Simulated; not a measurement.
# Sc2GaAs3: a trial structure relaxed, part 3 of 4

Where does this trial cell of Sc2GaAs3 go when cell and atoms are let free?

DFT PBE, scalar-relativistic, plane waves, PAW. The steps go on from the part before.

**4. Another rough relaxation**

The end of the coarse run is made exact in the group found at a tolerance of 0.06 Å and reduced to its primitive cell.

input.yaml

```yaml
crystal:
  lattice:
    - [4.9824193676, 0.0, 0.0]
    - [-2.4912096838, 4.3149017447, 0.0]
    - [0.0, 0.0, 7.3729441621]
  atoms:
    - { symbol: Sc, position: [0.6666666667, 0.3333333333, 0.5] }
    - { symbol: Sc, position: [0.3333333333, 0.6666666667, 0.5] }
    - { symbol: Ga, position: [0.0, 0.0, 0.0] }
    - { symbol: As, position: [0.3333333333, 0.6666666667, 0.1639534787] }
    - { symbol: As, position: [0.3333333333, 0.6666666667, 0.8360465213] }
    - { symbol: As, position: [0.6666666667, 0.3333333333, 0.0] }
basis:
  ecutwfc: 420
kpoints:
  mp_grid: { grid: [6, 6, 4] }
hamiltonian:
  xc: pbe
scf:
  occupations: { method: gaussian, width: 0.1 }
  lower_state_search: "off"
output:
  forces: true
  stress: true
  eigenvalues: true
relax:
  adjacent_minimum: "off"
  f_tol: 0.04
  max_steps: 70
  cell: { stress_tol: 0.4 }
```

Launch:

```
$ dft run input.yaml --threads 1 --pin off --max-ram 2560MiB --backend cpu --events-out ev --progress --plain --runs-dir out
```

The log of the run, shortened:

```text
[...]
relax step   6: F+E_penalty+E_count = -22619.29314297 eV  Δ(F+E_penalty+E_count) = -2.225e-4 eV  max|allowed force component| = 6.591e-5 eV/Å  Δτ_max = 0.0000 Å  P = -0.007 GPa  Ω = 159.978 Å³  stress off target by 7.67e-3 GPa  SCF on the basis re-selected at this cell (its energy is not [...]
SCF converged after 5 iterations
Free energy (F): -22619.293143 eV
[...]
E sigma→0 (E₀):  -22619.276373 eV
[...]
    - { symbol: Sc, position: [0.3333333333333333, 0.6666666666666666, 0.49999999999999994] }
    - { symbol: Ga, position: [-1.8503717076816678e-17, -2.4671622769088904e-17, 3.9213721543649805e-20] }
    - { symbol: As, position: [0.3333333333333333, 0.6666666666666666, 0.16291409345286548] }
    - { symbol: As, position: [0.3333333333333333, 0.6666666666666666, 0.8370859065471346] }
    - { symbol: As, position: [0.6666666666666666, 0.3333333333333333, 3.9213721543649805e-20] }
```

Wall time 2.8 min (1 thread of Intel Xeon at 2.50GHz (Skylake/Cascade Lake), shared host); peak memory 0.5 GiB.

**5. Spin check on a coarse mesh**

input.yaml

```yaml
crystal:
  lattice:
    - [5.0415754912, 0.0, 0.0]
    - [-2.5207877456, 4.3661324505, 0.0]
    - [0.0, 0.0, 7.2676844476]
  atoms:
    - { symbol: Sc, position: [0.6666666667, 0.3333333333, 0.5], spin: 1.0 }
    - { symbol: Sc, position: [0.3333333333, 0.6666666667, 0.5], spin: 1.0 }
    - { symbol: Ga, position: [0.0, 0.0, 0.0] }
    - { symbol: As, position: [0.3333333333, 0.6666666667, 0.1629140935] }
    - { symbol: As, position: [0.3333333333, 0.6666666667, 0.8370859065] }
    - { symbol: As, position: [0.6666666667, 0.3333333333, 0.0] }
basis:
  ecutwfc: 420
kpoints:
  mp_grid: { grid: [6, 6, 4] }
hamiltonian:
  xc: pbe
scf:
  occupations: { method: gaussian, width: 0.1 }
  lower_state_search: "off"
output:
  forces: true
  stress: true
  eigenvalues: true
  populations: true
magnetization:
  spin_polarized: true
```

Launch:

```
$ dft run input.yaml --threads 1 --pin off --max-ram 2560MiB --backend cpu --events-out ev --progress --plain --runs-dir out
```

The log of the run, shortened:

```text
[...]
SCF converged after 24 iterations
Magnetization: 1.0250 μB (40.5125 up, 39.4875 down)
Absolute magnetization: 1.1531 μB (∫|ρ↑−ρ↓|, with the PAW one-centre terms)
Spin contamination: 0.0512 ħ² per cell (⟨S²⟩ above its minimum at these occupations)
[...]
        0.000000       0.167524       0.000000
        0.000000       0.000000       0.049756
  P = ⅓ Tr σ = 0.1283 GPa (1.283 kbar)
--- Band table (eV; the first three rows and the last of 42) ---
[...]
--- Löwdin populations: 6 sites ---
  site symbol       q [e]    m [muB]
     0     Sc     10.5369     0.6078
     1     Sc     10.7380     0.4228
     2     Ga     13.2032    -0.0125
     3     As     15.1037    -0.0241
     4     As     15.1037    -0.0241
     5     As     15.0387     0.0407
  spilling = 0.003448 (of n_electrons = 80.000000)
```

It took 2.1 min on 1 thread of Intel Xeon at 2.50GHz (Skylake/Cascade Lake), shared host; peak memory 0.58 GiB.

By site:

| atom | moment in the atom's sphere (μB) | Löwdin electrons |
| --- | --- | --- |
| Sc1 | 0.44 | 10.54 |
| Sc2 | 0.22 | 10.74 |
| Ga3 | 0.00 | 13.20 |
| As4 | -0.01 | 15.10 |
| As5 | -0.01 | 15.10 |
| As6 | 0.03 | 15.04 |

The Löwdin counts miss 0.28 of the 80 electrons, which the atomic orbitals do not span, so they are no charges.

The same cell is solved with trial moments on Sc. The largest site moment that stays is 0.44 μB and the cell's total 1.02 μB. The workflow keeps spin only above 0.25 μB on a site, so spin is kept from here on.

(Part 3 of 4 ends here.)
